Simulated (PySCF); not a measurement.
The system is C2N2H4, in a box.

```
C N H
1.0
    12.00000    0.00000    0.00000
     0.00000   14.00000    0.00000
     0.00000    0.00000   12.00000
C N H
2 2 4
Cartesian
  5.6433 8.2917 5.7971
  6.5001 6.2300 5.9029
  5.5184 7.1434 6.3557
  6.6989 5.1151 6.4092
  6.2469 8.4953 4.8960
  4.8520 9.0677 6.0837
  7.1470 6.5367 5.0258
  6.0196 5.0011 7.2375
```

The cell isn't the ideal one: atoms moved at random, drawn with an rms of 0.05 Å.

Base run:

```yaml
Program: PySCF 2.14.0
Functional: PBE
Potentials_or_basis: def2-svp (all-electron)
k_mesh: 1 × 1 × 1
Occupations: fixed
Spin: no spin polarisation
```

Its results: gap between the frontier levels 3.57 eV.

Question: The run is repeated on the same cell with these changes: functional from PBE to B3PW91. What comes out?

Answer: Gap between the frontier levels 5.71 eV.

B3PW91 gives the wider gap, since exact exchange removes part of the self-interaction.

Caveats: this is a molecule in a periodic box at the Γ point, so its band gap is the HOMO-LUMO gap; the basis of atomic orbitals isn't converged, which shifts pressures, moduli and gaps.

Of two timed runs behind this (inputs of 8 atoms), the shorter needed 13 s of wall time and the longer 19 s, on 2 threads of Intel Xeon at 2.7 GHz. The hosts were shared, so the times are rough.
